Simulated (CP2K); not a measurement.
# GeH2ClF (SMILES [F][GeH2][Cl]): GFN2-xTB

What is the vertical ionisation energy of GeH2ClF at GFN2-xTB? 

The results are computed with CP2K 2026.2.

8 further runs of the same task are left out: 8 set aside as unsound or not needed. Runs told in other sessions of the task aren't counted.

## Step 1: The structure to begin with

The species is GeH2ClF (5 atoms), meant as a singlet with charge 0. As SMILES, `[F][GeH2][Cl]`. The shape is that of a PBE0-D4/def2-TZVP optimisation.

Bond lengths: F1–Ge2 1.730 Å, Ge2–Cl3 2.133 Å, Ge2–H4 1.528 Å, Ge2–H5 1.528 Å. Angles: F1–Ge2–Cl3 106.4°, F1–Ge2–H4 107.1°, F1–Ge2–H5 107.1°, Cl3–Ge2–H4 109.1°, Cl3–Ge2–H5 109.1°, H4–Ge2–H5 117.4°.

## Step 2: The energy at GFN2-xTB

calc.inp

```
&FORCE_EVAL
  METHOD QS
  &DFT
    CHARGE 0
    MULTIPLICITY 1
    ! Quickstep
    &QS
      METHOD XTB
      EPS_DEFAULT 1.0E-10
      &XTB
        GFN_TYPE TBLITE
        &TBLITE
          METHOD GFN2
        &END TBLITE
        CHECK_ATOMIC_CHARGES F
      &END XTB
    &END QS
    ! cluster boundary conditions
    &POISSON
      PERIODIC NONE
      POISSON_SOLVER ANALYTIC
    &END POISSON
    ! self-consistent field
    &SCF
      SCF_GUESS ATOMIC
      EPS_SCF 1.0E-06
      MAX_SCF 150
      ADDED_MOS 4
      &DIAGONALIZATION
        ALGORITHM STANDARD
      &END DIAGONALIZATION
      &MIXING
        METHOD DIRECT_P_MIXING
        ALPHA 0.4
      &END MIXING
      &SMEAR ON
        METHOD FERMI_DIRAC
        ELECTRONIC_TEMPERATURE [K] 300
      &END SMEAR
    &END SCF
    &PRINT
      &MOMENTS
        PERIODIC F
        REFERENCE COM
        MAX_MOMENT 1
      &END MOMENTS
      &MO ON
        ENERGIES T
        OCCUPATION_NUMBERS T
        NDIGITS 6
        &EACH
          QS_SCF 0
        &END EACH
        ADD_LAST NUMERIC
      &END MO
      &HIRSHFELD OFF
      &END HIRSHFELD
    &END PRINT
  &END DFT
  ! atoms, cell and kinds
  &SUBSYS
    ! box in angstrom
    &CELL
      ABC [angstrom] 14.9 14.6 14.5
      PERIODIC NONE
    &END CELL
    &COORD
      UNIT bohr
      F     -0.4573137    -0.9599809     3.0020189
      Ge     0.2643727    -0.1685636    -0.0859825
      Cl    -2.6272862     2.3525201    -1.3207296
      H      0.1277455    -2.5993183    -1.6391484
      H      2.7867791     1.2362588    -0.0345820
    &END COORD
    &TOPOLOGY
      &CENTER_COORDINATES
      &END CENTER_COORDINATES
    &END TOPOLOGY
  &END SUBSYS
&END FORCE_EVAL
&GLOBAL
  PROJECT_NAME calc
  RUN_TYPE ENERGY
  PRINT_LEVEL MEDIUM
&END GLOBAL
```

The run is started by

```bash
$ OMP_NUM_THREADS=1 cp2k.psmp calc.inp > calc.out
```

What it wrote:

```text
CP2K| version string:                                       CP2K version 2026.2
[...]
 GLOBAL| Method name                                                        CP2K
[...]
 GLOBAL| Run type                                                         ENERGY
[...]
                             - Atoms:                                          5
[...]
                             - Spherical basis functions:                     24
[...]
 Number of electrons:                                                         20
[...]
  *** SCF run converged in    17 steps ***
[...]
  Fermi energy:                                                -0.20106033796042
[...]
 TB_DIPOLE| Moment [Debye]          1.61853419      -0.40837788      -1.70567994
 TB_DIPOLE| Derivative [a.u.]       0.00000000       0.00000000       0.00000000
[...]
 ENERGY| Total FORCE_EVAL ( QS ) energy [hartree]            -12.317202256353287
[...]
```

It took 0.22 s on 1 thread of Arm Neoverse V2, shared host.

## Step 3: The doublet cation, same level

run.inp

```
&GLOBAL
  PROJECT_NAME run
  RUN_TYPE ENERGY
  PRINT_LEVEL MEDIUM
&END GLOBAL
&FORCE_EVAL
  METHOD QUICKSTEP
  &DFT
    CHARGE 1
    MULTIPLICITY 2
    UNRESTRICTED_KOHN_SHAM T
    ! Quickstep
    &QS
      METHOD XTB
      EPS_DEFAULT 1.0E-10
      &XTB
        GFN_TYPE TBLITE
        &TBLITE
          METHOD GFN2
        &END TBLITE
        CHECK_ATOMIC_CHARGES F
      &END XTB
    &END QS
    &POISSON
      PERIODIC NONE
      POISSON_SOLVER ANALYTIC
    &END POISSON
    ! SCF settings
    &SCF
      SCF_GUESS ATOMIC
      EPS_SCF 1.0E-06
      MAX_SCF 150
      ADDED_MOS 4
      &DIAGONALIZATION
        ALGORITHM STANDARD
      &END DIAGONALIZATION
      &MIXING
        METHOD DIRECT_P_MIXING
        ALPHA 0.4
      &END MIXING
      &SMEAR ON
        METHOD FERMI_DIRAC
        ELECTRONIC_TEMPERATURE [K] 300
        FIXED_MAGNETIC_MOMENT 1.0
      &END SMEAR
    &END SCF
    ! extra output
    &PRINT
      &MOMENTS
        PERIODIC F
        REFERENCE COM
        MAX_MOMENT 1
      &END MOMENTS
      &MO ON
        ENERGIES T
        OCCUPATION_NUMBERS T
        NDIGITS 6
        &EACH
          QS_SCF 0
        &END EACH
        ADD_LAST NUMERIC
      &END MO
      &HIRSHFELD OFF
      &END HIRSHFELD
    &END PRINT
  &END DFT
  &SUBSYS
    &CELL
      ABC 14.9 14.6 14.5
      PERIODIC NONE
    &END CELL
    &COORD
      UNIT bohr
      F     -0.4573137    -0.9599809     3.0020189
      Ge     0.2643727    -0.1685636    -0.0859825
      Cl    -2.6272862     2.3525201    -1.3207296
      H      0.1277455    -2.5993183    -1.6391484
      H      2.7867791     1.2362588    -0.0345820
    &END COORD
    &TOPOLOGY
      &CENTER_COORDINATES
      &END CENTER_COORDINATES
    &END TOPOLOGY
  &END SUBSYS
&END FORCE_EVAL
```

The run is started by

```bash
$ OMP_NUM_THREADS=1 cp2k.psmp -i run.inp > run.out 2>&1
```

What it wrote:

```text
CP2K| version string:                                       CP2K version 2026.2
[...]
 GLOBAL| Method name                                                        CP2K
[...]
 GLOBAL| Run type                                                         ENERGY
[...]
                             - Atoms:                                          5
[...]
                             - Spherical basis functions:                     24
[...]
 Number of electrons:                                                         10
[...]
  *** SCF run converged in    27 steps ***
[...]
  Fermi energy:                                                -0.56016592509936
[...]
 TB_DIPOLE| Moment [Debye]          2.07502001      -0.14742190      -3.08685174
 TB_DIPOLE| Derivative [a.u.]       0.00000000       0.00000000       0.00000000
[...]
 ENERGY| Total FORCE_EVAL ( QS ) energy [hartree]            -11.755651051847165
[...]
```

Wall time 0.26 s (1 thread of Arm Neoverse V2, shared host).

## Step 4: What came out

At GFN2-xTB:

| quantity | value |
| --- | --- |
| singlet GeH2ClF: total energy | -12.31720 Eh |
| singlet GeH2ClF: dipole moment (from atomic charges alone) | 2.39 D |
| singlet GeH2ClF: HOMO energy | -12.12 eV |
| singlet GeH2ClF: LUMO energy | -4.58 eV |
| singlet GeH2ClF: HOMO–LUMO gap | 7.55 eV |
| singlet GeH2ClF: dispersion energy | -5.86 kJ/mol |
| doublet cation: total energy | -11.75565 Eh |
| doublet cation: HOMO energy (highest over α and β) | -18.66 eV |
| doublet cation: LUMO energy (lowest over α and β) | -18.41 eV |
| doublet cation: dispersion energy | -4.54 kJ/mol |
| vertical ionisation energy (to the doublet cation) | 15.281 eV |

In words: Removing an electron at fixed nuclei costs 15.28 eV (352 kcal/mol). xTB total energies overstate such differences by several eV unless an empirical shift is taken off; none is applied here. The dipole (singlet GeH2ClF) comes from point charges on the atoms alone, without atomic dipoles, so it is partial.
